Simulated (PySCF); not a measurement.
# TiBr3−: ligand-field states, part 2 of 2

PySCF 2.14.0. Atoms count from 0. Earlier steps stand in the parts before.

## Step 5: Ligand-field states: state-averaged CASSCF (pyramidal angle at 105°) in water

The job: settings as JSON, then the geometry in Å.

```
{"job": {"kind": "lf", "basis": {"metal": "x2c-TZVPall", "ligand": "x2c-SVPall"}, "nevpt": true, "solvent": "water", "reuse": true}, "charge": -1, "metal": "Ti", "open_shell": "d2"}
Ti     0.000000     0.000000     0.000000
Br     2.453452     0.000000    -0.657400
Br    -1.226726     2.124751    -0.657400
Br    -1.226726    -2.124751    -0.657400
```

Method: state-averaged CASSCF of the metal d shell, SC-NEVPT2 on the averaged canonical orbitals, state-interaction spin-orbit coupling.

The log of the run:

```text
basis functions 144, electrons 128, active (2e, 5o)
start from the orbitals of the previous structure
stage 1: DIIS on the effective Fock matrix, level shift 0.30
cycle   1  E = -8664.6808634671  dE = -8.665e+03  max|g| = 8.032e-01
cycle   2  E = -8665.0601354853  dE = -3.793e-01  max|g| = 2.029e-01
cycle   3  E = -8665.0979524024  dE = -3.782e-02  max|g| = 7.389e-02
cycle   4  E = -8665.1045482427  dE = -6.596e-03  max|g| = 2.629e-02
cycle   5  E = -8665.1064171692  dE = -1.869e-03  max|g| = 1.551e-02
cycle   6  E = -8665.1068342184  dE = -4.170e-04  max|g| = 8.825e-03
cycle   7  E = -8665.1070063534  dE = -1.721e-04  max|g| = 5.458e-03
cycle   8  E = -8665.1070662111  dE = -5.986e-05  max|g| = 3.276e-03
cycle   9  E = -8665.1070860629  dE = -1.985e-05  max|g| = 2.130e-03
cycle  10  E = -8665.1070919955  dE = -5.933e-06  max|g| = 1.434e-03
cycle  11  E = -8665.1070941146  dE = -2.119e-06  max|g| = 9.452e-04
cycle  12  E = -8665.1070949610  dE = -8.464e-07  max|g| = 5.870e-04
cycle  13  E = -8665.1070953186  dE = -3.576e-07  max|g| = 3.597e-04
cycle  14  E = -8665.1070954634  dE = -1.448e-07  max|g| = 2.120e-04
cycle  15  E = -8665.1070955128  dE = -4.935e-08  max|g| = 1.387e-04
cycle  16  E = -8665.1070955303  dE = -1.752e-08  max|g| = 1.119e-04
cycle  17  E = -8665.1070955397  dE = -9.450e-09  max|g| = 8.256e-05
cycle  18  E = -8665.1070955442  dE = -4.437e-09  max|g| = 6.192e-05
cycle  19  E = -8665.1070955468  dE = -2.607e-09  max|g| = 4.470e-05
cycle  20  E = -8665.1070955479  dE = -1.142e-09  max|g| = 3.584e-05
cycle  21  E = -8665.1070955486  dE = -6.585e-10  max|g| = 2.708e-05
cycle  22  E = -8665.1070955489  dE = -3.474e-10  max|g| = 2.350e-05
cycle  23  E = -8665.1070955492  dE = -2.437e-10  max|g| = 1.833e-05
cycle  24  E = -8665.1070955493  dE = -1.401e-10  max|g| = 1.604e-05
cycle  25  E = -8665.1070955494  dE = -1.000e-10  max|g| = 1.292e-05
cycle  26  E = -8665.1070955495  dE = -4.547e-11  max|g| = 1.073e-05
cycle  27  E = -8665.1070955495  dE = -4.184e-11  max|g| = 8.991e-06
converged average energy = -8665.1070955495

 mult deg   label        CASSCF/cm-1   NEVPT2/cm-1
   3   1   3A2                 0.0           0.0
   3   2   3E                702.4         228.1
   3   2   3E               2899.7        2479.7
   3   1   3A1              3997.5        4080.7
   3   1   3A2              4822.0        4868.6
   1   2   1E              10118.2        8134.9
   1   1   1A1             11946.2        8718.8
   1   2   1E              12031.6        9522.0
   3   2   3E              13105.8       10599.3
   1   2   1E              15644.8       13505.8
   1   1   1A1             15662.0       13651.5
   1   2   1E              16878.2       14680.3
   3   1   3A2             18663.7       16468.9
   1   1   1A2             19198.0       17242.5
   1   1   1A1             19478.9       17440.0
   1   2   1E              23536.4       21746.5
   1   1   1A1             41474.6       33708.7

spin-orbit levels / cm-1
      0.00  x1  3A2 0.77 3E 0.23
     39.61  x1  3A2 0.84 3E 0.16
     39.68  x1  3A2 0.84 3E 0.16
    314.07  x1  3E 1.00
    321.90  x2  3E 1.00
    368.51  x1  3E 0.84 3A2 0.16
    368.83  x1  3E 0.84 3A2 0.16
    404.77  x1  3E 0.77 3A2 0.23
   2546.53  x2  3E 1.00
   2574.55  x1  3E 0.99
   2575.42  x1  3E 0.99
   2602.46  x1  3E 1.00
   2603.05  x1  3E 1.00
   4165.62  x2  3A1 0.98
   4180.24  x1  3A1 1.00
   4967.19  x1  3A2 1.00
   4973.36  x2  3A2 0.99
   8227.56  x1  1E 1.00
   8228.22  x1  1E 1.00
   8814.70  x1  1A1 1.00
   9612.97  x1  1E 0.99
   9613.88  x1  1E 0.99
  10665.66  x1  3E 1.00
  10668.87  x1  3E 1.00
  10698.44  x1  3E 0.99
  10698.81  x1  3E 0.99
  10725.62  x2  3E 1.00
  13601.28  x1  1E 1.00
  13601.45  x1  1E 1.00
  13748.36  x1  1A1 1.00
```

Wall time 21 s (1 thread of Arm Neoverse N1, shared host); peak memory 0.39 GiB.

From this job:

```
             quantity    value
spin-orbit constant ζ  94 cm⁻¹
```

Powder susceptibility:

```
T (K)  χT (cm³ K/mol)  μ(eff)
    2           0.010    0.28
   20           0.131    1.02
  100           0.575    2.15
  300           1.220    3.12
```

## Step 6: Ligand-field states: state-averaged CASSCF (pyramidal angle at 110°) in water

The job: settings as JSON, then the geometry in Å.

```
{"job": {"kind": "lf", "basis": {"metal": "x2c-TZVPall", "ligand": "x2c-SVPall"}, "nevpt": true, "solvent": "water", "reuse": true}, "charge": -1, "metal": "Ti", "open_shell": "d2"}
Ti     0.000000     0.000000     0.000000
Br     2.386819     0.000000    -0.868731
Br    -1.193410     2.067046    -0.868731
Br    -1.193410    -2.067046    -0.868731
```

With the program's defaults for keys left out, this is: state-averaged CASSCF of the metal d shell, SC-NEVPT2 on the averaged canonical orbitals, state-interaction spin-orbit coupling.

The log of the run:

```text
basis functions 144, electrons 128, active (2e, 5o)
start from the orbitals of the previous structure
stage 1: DIIS on the effective Fock matrix, level shift 0.30
cycle   1  E = -8664.6660323971  dE = -8.665e+03  max|g| = 7.395e-01
cycle   2  E = -8665.0562992549  dE = -3.903e-01  max|g| = 2.124e-01
cycle   3  E = -8665.0945241826  dE = -3.822e-02  max|g| = 7.467e-02
cycle   4  E = -8665.1010972703  dE = -6.573e-03  max|g| = 3.160e-02
cycle   5  E = -8665.1029655020  dE = -1.868e-03  max|g| = 1.906e-02
cycle   6  E = -8665.1033818467  dE = -4.163e-04  max|g| = 1.117e-02
cycle   7  E = -8665.1035571208  dE = -1.753e-04  max|g| = 6.854e-03
cycle   8  E = -8665.1036188717  dE = -6.175e-05  max|g| = 3.769e-03
cycle   9  E = -8665.1036393253  dE = -2.045e-05  max|g| = 2.065e-03
cycle  10  E = -8665.1036454569  dE = -6.132e-06  max|g| = 1.352e-03
cycle  11  E = -8665.1036476396  dE = -2.183e-06  max|g| = 9.002e-04
cycle  12  E = -8665.1036485171  dE = -8.774e-07  max|g| = 5.647e-04
cycle  13  E = -8665.1036489031  dE = -3.860e-07  max|g| = 3.807e-04
cycle  14  E = -8665.1036490664  dE = -1.633e-07  max|g| = 2.362e-04
cycle  15  E = -8665.1036491232  dE = -5.680e-08  max|g| = 1.632e-04
cycle  16  E = -8665.1036491431  dE = -1.985e-08  max|g| = 1.313e-04
cycle  17  E = -8665.1036491544  dE = -1.132e-08  max|g| = 9.946e-05
cycle  18  E = -8665.1036491600  dE = -5.544e-09  max|g| = 7.666e-05
cycle  19  E = -8665.1036491634  dE = -3.476e-09  max|g| = 5.589e-05
cycle  20  E = -8665.1036491650  dE = -1.604e-09  max|g| = 4.504e-05
cycle  21  E = -8665.1036491660  dE = -9.513e-10  max|g| = 3.429e-05
cycle  22  E = -8665.1036491664  dE = -4.638e-10  max|g| = 3.050e-05
cycle  23  E = -8665.1036491668  dE = -3.929e-10  max|g| = 2.476e-05
cycle  24  E = -8665.1036491671  dE = -2.456e-10  max|g| = 2.184e-05
cycle  25  E = -8665.1036491672  dE = -1.564e-10  max|g| = 1.795e-05
cycle  26  E = -8665.1036491673  dE = -1.019e-10  max|g| = 1.553e-05
cycle  27  E = -8665.1036491674  dE = -7.822e-11  max|g| = 1.289e-05
cycle  28  E = -8665.1036491675  dE = -3.638e-11  max|g| = 1.131e-05
cycle  29  E = -8665.1036491675  dE = -3.456e-11  max|g| = 9.943e-06
converged average energy = -8665.1036491675

 mult deg   label        CASSCF/cm-1   NEVPT2/cm-1
   3   1   3A2                 0.0           0.0
   3   2   3E                754.2         380.3
   3   2   3E               2983.1        2730.8
   3   1   3A1              3928.3        4005.7
   3   1   3A2              5356.9        5382.1
   1   2   1E              10319.4        8346.1
   1   1   1A1             12165.1        9263.1
   1   2   1E              12128.3        9765.9
   3   2   3E              13362.3       10864.0
   1   2   1E              15949.1       13804.8
   1   1   1A1             15845.6       13850.1
   1   2   1E              17307.0       15182.8
   3   1   3A2             18001.2       15793.1
   1   1   1A2             19156.8       17206.0
   1   1   1A1             19399.7       17320.3
   1   2   1E              22879.9       21096.8
   1   1   1A1             41435.2       33680.8

spin-orbit levels / cm-1
      0.00  x1  3A2 0.88 3E 0.11
     24.48  x1  3A2 0.93 3E 0.07
     24.52  x1  3A2 0.93 3E 0.07
    418.86  x2  3E 1.00
    451.12  x1  3E 1.00
    465.60  x1  3E 0.93 3A2 0.07
    466.07  x1  3E 0.93 3A2 0.07
    507.18  x1  3E 0.88 3A2 0.11
   2776.48  x1  3E 1.00
   2776.59  x1  3E 1.00
   2789.65  x1  3E 0.99
   2791.23  x1  3E 0.99
   2804.04  x1  3E 1.00
   2805.25  x1  3E 1.00
   4062.29  x2  3A1 0.99
   4071.05  x1  3A1 1.00
   5445.54  x1  3A2 1.00
   5446.70  x2  3A2 0.99
   8403.25  x1  1E 1.00
   8403.87  x1  1E 1.00
   9323.00  x1  1A1 1.00
   9821.33  x1  1E 0.99
   9821.95  x1  1E 0.99
  10890.24  x1  3E 1.00
  10892.51  x1  3E 1.00
  10928.80  x1  3E 0.99
  10929.60  x1  3E 0.99
  10961.30  x2  3E 1.00
  13864.80  x1  1E 1.00
  13866.32  x1  1E 1.00
```

Wall time 22 s (1 thread of Arm Neoverse N1, shared host); peak memory 0.4 GiB.

From this job:

```
             quantity    value
spin-orbit constant ζ  94 cm⁻¹
```

Powder susceptibility:

```
T (K)  χT (cm³ K/mol)  μ(eff)
    2           0.034    0.52
   20           0.331    1.63
  100           0.679    2.33
  300           1.184    3.08
```

## Step 7: The runs side by side

From the NEVPT2 states (cm⁻¹; the spread is that of the fitted one-electron ligand-field levels):

```
step                 setting  ground state  next state  orbital spread  Racah B   ζ  μ(eff), 300 K
   2                as given          3E''  3A2' at 97            6256      653  94           3.17
   3   pyramidal angle at 95            3E   3A2 at 52            6155      652  94           3.17
   4  pyramidal angle at 100           3A2    3E at 68            5878      650  94           3.15
   5  pyramidal angle at 105           3A2   3E at 228            5468      647  94           3.12
   6  pyramidal angle at 110           3A2   3E at 380            4994      644  94           3.08
```

## Step 8: What came out

What follows sums up all 2 parts.

| quantity | value |
| --- | --- |
| spin-orbit constant ζ (step 2, state-averaged CASSCF in water) | 94 cm⁻¹ |
| ground multiplicity, μ(eff) at 300 K (step 2, 3 donors at 2.54 Å) | 3, 3.17 μB |
| ground multiplicity, μ(eff) at 300 K (step 3, 3 donors at 2.54 Å) | 3, 3.17 μB |
| ground multiplicity, μ(eff) at 300 K (step 4, 3 donors at 2.54 Å) | 3, 3.15 μB |
| ground multiplicity, μ(eff) at 300 K (step 5, 3 donors at 2.54 Å) | 3, 3.12 μB |
| ground multiplicity, μ(eff) at 300 K (step 6, 3 donors at 2.54 Å) | 3, 3.08 μB |

What this shows: In step 2, χT goes from 0.00 at 2 K to 1.25 cm³ K/mol at 300 K, as higher levels fill or mix in. The spread of the ligand-field levels runs from 4994 cm⁻¹ (pyramidal angle at 110) to 6256 cm⁻¹ (as given); μ(eff) at 300 K: 3.08 to 3.17 μB.
